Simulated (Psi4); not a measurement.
# SVWN5/def2-SVP (core potential) run of OsO4 (osmium tetroxide)

Aim: the vertical singlet–triplet gap of OsO4 (osmium tetroxide) at SVWN5/def2-SVP (core potential), from 2 runs. Input form: a Python script.

The calculation is run with Psi4 1.11.

### 1 The molecule

OsO4 has 5 atoms, charge 0, and is taken as a singlet. As SMILES, `[O]=[Os](=[O])(=[O])=[O]`. The shape is that of a PBE0-D4/def2-TZVP optimisation.

Bond lengths: O1–Os2 1.691 Å, Os2–O3 1.691 Å, Os2–O4 1.691 Å, Os2–O5 1.691 Å. Angles: O1–Os2–O3 109.5°, O1–Os2–O4 109.5°, O1–Os2–O5 109.5°, O3–Os2–O4 109.5°, O3–Os2–O5 109.5°, O4–Os2–O5 109.5°.

### 2 Energy and gradient at SVWN5/def2-SVP (core potential)

o4os.xyz

```xyz
5
O4Os
O     -0.891820    -0.135090     1.429830
Os     0.000000     0.000000     0.000000
O      1.432030    -0.887020     0.143110
O     -0.909910    -0.603230    -1.290800
O      0.369690     1.625340    -0.282130
```

run.py

```python
import psi4

psi4.set_memory('2200 MB')
psi4.set_num_threads(1)
psi4.core.set_output_file('o4os.out', False)

with open('o4os.xyz') as f:
    atoms = ''.join(f.readlines()[2:])
m = psi4.geometry('0 1\n' + atoms + 'symmetry c1')

options = {'basis': 'def2-SVP', 'reference': 'rks', 'puream': True, 'e_convergence': 1e-09, 'd_convergence': 1e-08, 'scf_type': 'pk', 'dft_radial_points': 99, 'dft_spherical_points': 590}
psi4.set_options(options)

E, wfn = psi4.gradient("scf", dft_functional={"name": "SVWN5", "x_functionals": {"LDA_X": {}}, "c_functionals": {"LDA_C_VWN": {}}}, molecule=m, return_wfn=True)
psi4.oeprop(wfn, "MAYER_INDICES", "WIBERG_LOWDIN_INDICES", "LOWDIN_CHARGES")
print('gradient / Eh bohr^-1')
print(E.np.round(6))
print(f'energy = {wfn.energy():.10f} Eh')
```

Started as:

```sh
python run.py
```

o4os.out:

```text
[...]
    !!!  WARNING: ECP capability is in beta. Please check occupations closely.  !!!
[...]
  Running in c1 symmetry.
[...]
  Nuclear repulsion =  233.872237542122008
[...]
  Multiplicity = 1
[...]
  Nalpha       = 24
  Nbeta        = 24
[...]
    Number of basis functions: 88
[...]
   @RKS iter   1:  -387.03180158584689    1.29578e+00   2.57479e-02 DIIS/ADIIS
[...]
   @RKS iter  17:  -389.19490689756316   -8.52651e-13   2.67512e-09 DIIS
[...]
    Orbital Energies [Eh]
    ---------------------
    Doubly Occupied:
       1A    -18.696992     2A    -18.696779     3A    -18.696779
       4A    -18.696778     5A     -3.541322     6A     -2.019185
       7A     -2.019185     8A     -2.019185     9A     -0.929230
      10A     -0.904259    11A     -0.904258    12A     -0.904258
      13A     -0.506332    14A     -0.506332    15A     -0.492988
      16A     -0.492988    17A     -0.492987    18A     -0.412357
      19A     -0.357211    20A     -0.357211    21A     -0.357211
      22A     -0.338029    23A     -0.338029    24A     -0.338028
[...]
  @RKS Final Energy:  -389.19490689756316
   => Energetics <=
    Nuclear Repulsion Energy =            233.8722375421220079
    One-Electron Energy =               -1031.8264291610144028
    Two-Electron Energy =                 450.1283148850895941
    DFT Exchange-Correlation Energy =     -41.3690301637603355
    Empirical Dispersion Energy =           0.0000000000000000
    VV10 Nonlocal Energy =                  0.0000000000000000
    Total Energy =                       -389.1949068975631576
[...]
 Multipole Moments:
 ------------------------------------------------------------------------------------
     Multipole            Electronic (a.u.)      Nuclear  (a.u.)        Total (a.u.)
 ------------------------------------------------------------------------------------
 L = 1.  Multiply by 2.5417464519 to convert [e a0] to [Debye]
 Dipole X            :          0.0000991           -0.0000945            0.0000046
 Dipole Y            :         -0.0000010            0.0000000           -0.0000010
 Dipole Z            :         -0.0001050            0.0000945           -0.0000106
 Magnitude           :                                                    0.0000116
[...]
  -Total Gradient:
     Atom            X                  Y                   Z
    ------   -----------------  -----------------  -----------------
       1        0.009599979162     0.001465981896    -0.015366523988
       2        0.000001997886    -0.000003534159    -0.000004937261
       3       -0.015398045040     0.009552297683    -0.001536976395
       4        0.009785065819     0.006484800095     0.013885825976
       5       -0.003990353200    -0.017481186400     0.003011983876
[...]
```

On the terminal:

```text
gradient / Eh bohr^-1
[[ 9.6000e-03  1.4660e-03 -1.5367e-02]
 [ 2.0000e-06 -4.0000e-06 -5.0000e-06]
 [-1.5398e-02  9.5520e-03 -1.5370e-03]
 [ 9.7850e-03  6.4850e-03  1.3886e-02]
 [-3.9900e-03 -1.7481e-02  3.0120e-03]]
energy = -389.1949068976 Eh
```

It took 9.6 s on 1 thread of Intel Xeon 6975P-C (Granite Rapids), shared host; peak memory 0.48 GiB.

### 3 The triplet

calc.py

```python
import psi4

psi4.set_memory(2200000000)
psi4.set_num_threads(1)
psi4.set_output_file('run.log', False)

mol = psi4.geometry("""
0 3
O     -0.891820    -0.135090     1.429830
Os     0.000000     0.000000     0.000000
O      1.432030    -0.887020     0.143110
O     -0.909910    -0.603230    -1.290800
O      0.369690     1.625340    -0.282130
symmetry c1
""")

psi4.set_options({
    'basis': 'def2-SVP',
    'reference': 'uks',
    'puream': True,
    'e_convergence': 1e-09,
    'd_convergence': 1e-08,
    'scf_type': 'pk',
    'dft_radial_points': 99,
    'dft_spherical_points': 590,
    'maxiter': 100,
})

energy_value, wavefunction = psi4.gradient('scf', dft_functional={"name": "SVWN5", "x_functionals": {"LDA_X": {}}, "c_functionals": {"LDA_C_VWN": {}}}, return_wfn=True)
psi4.oeprop(wavefunction, 'WIBERG_LOWDIN_INDICES', 'DIPOLE', 'LOWDIN_CHARGES', title='SCF')
print('gradient / Eh bohr^-1')
print(energy_value.np.round(6))
print(f'energy = {wavefunction.energy():.10f} Eh')
```

Started as:

```sh
python calc.py
```

run.log, cut to the lines that bear on the results:

```text
[...]
    !!!  WARNING: ECP capability is in beta. Please check occupations closely.  !!!
[...]
  Running in c1 symmetry.
[...]
  Nuclear repulsion =  233.872237542122008
[...]
  Multiplicity = 3
[...]
  Nalpha       = 25
  Nbeta        = 23
[...]
    Number of basis functions: 88
[...]
   @UKS iter   1:  -387.43779781826174    8.89786e-01   2.20617e-02 ADIIS/DIIS
[...]
   @UKS iter  31:  -389.04584370742123   -5.11591e-13   5.27663e-09 DIIS
[...]
   @S^2 Observed:                2.004894007E+00
[...]
  @UKS Final Energy:  -389.04584370742123
   => Energetics <=
    Nuclear Repulsion Energy =            233.8722375421220079
    One-Electron Energy =               -1032.1092709597023713
    Two-Electron Energy =                 450.6259158096196415
    DFT Exchange-Correlation Energy =     -41.4347260994605051
    Empirical Dispersion Energy =           0.0000000000000000
    VV10 Nonlocal Energy =                  0.0000000000000000
    Total Energy =                       -389.0458437074212270
[...]
  -Total Gradient:
     Atom            X                  Y                   Z
    ------   -----------------  -----------------  -----------------
       1        0.040485660470     0.002604157607    -0.065585959419
       2       -0.000000529415    -0.000006641099    -0.000000653747
       3       -0.064277150747     0.042462676109    -0.003715380145
       4        0.038916490501     0.029940927989     0.059471603313
       5       -0.015126368841    -0.074982951672     0.009819906052
[...]
 Multipole Moments:
 ------------------------------------------------------------------------------------
     Multipole            Electronic (a.u.)      Nuclear  (a.u.)        Total (a.u.)
 ------------------------------------------------------------------------------------
 L = 1.  Multiply by 2.5417464519 to convert [e a0] to [Debye]
 Dipole X            :          0.0000975           -0.0000945            0.0000030
 Dipole Y            :         -0.0000068            0.0000000           -0.0000068
 Dipole Z            :         -0.0000896            0.0000945            0.0000049
 Magnitude           :                                                    0.0000089
[...]
```

The script printed:

```text
gradient / Eh bohr^-1
[[ 4.0486e-02  2.6040e-03 -6.5586e-02]
 [-1.0000e-06 -7.0000e-06 -1.0000e-06]
 [-6.4277e-02  4.2463e-02 -3.7150e-03]
 [ 3.8916e-02  2.9941e-02  5.9472e-02]
 [-1.5126e-02 -7.4983e-02  9.8200e-03]]
energy = -389.0458437074 Eh
```

Run time: 20 s. Hardware: 1 thread of Intel Xeon 6975P-C (Granite Rapids), shared host; peak memory 0.48 GiB.

### 4 Results

At SVWN5/def2-SVP (core potential):

| quantity | value |
| --- | --- |
| singlet: total energy | -389.19491 Eh |
| singlet: dipole moment | 0.00 D |
| singlet: HOMO energy | -9.20 eV |
| singlet: LUMO energy | -4.89 eV |
| singlet: HOMO–LUMO gap | 4.31 eV |
| singlet: largest force on an atom | 0.935 eV/Å |
| triplet: total energy | -389.04584 Eh |
| triplet: dipole moment | 0.00 D |
| triplet: HOMO energy (highest over α and β) | -4.88 eV |
| triplet: ⟨S²⟩ | 2.005 |
| triplet: largest force on an atom | 3.966 eV/Å |
| vertical energy of the triplet above the singlet | 4.056 eV |

In words: At this shape the triplet lies 4.06 eV (94 kcal/mol) above the singlet. The largest force (singlet) is 0.94 eV/Å: the shape isn't a stationary point for this species at this level.
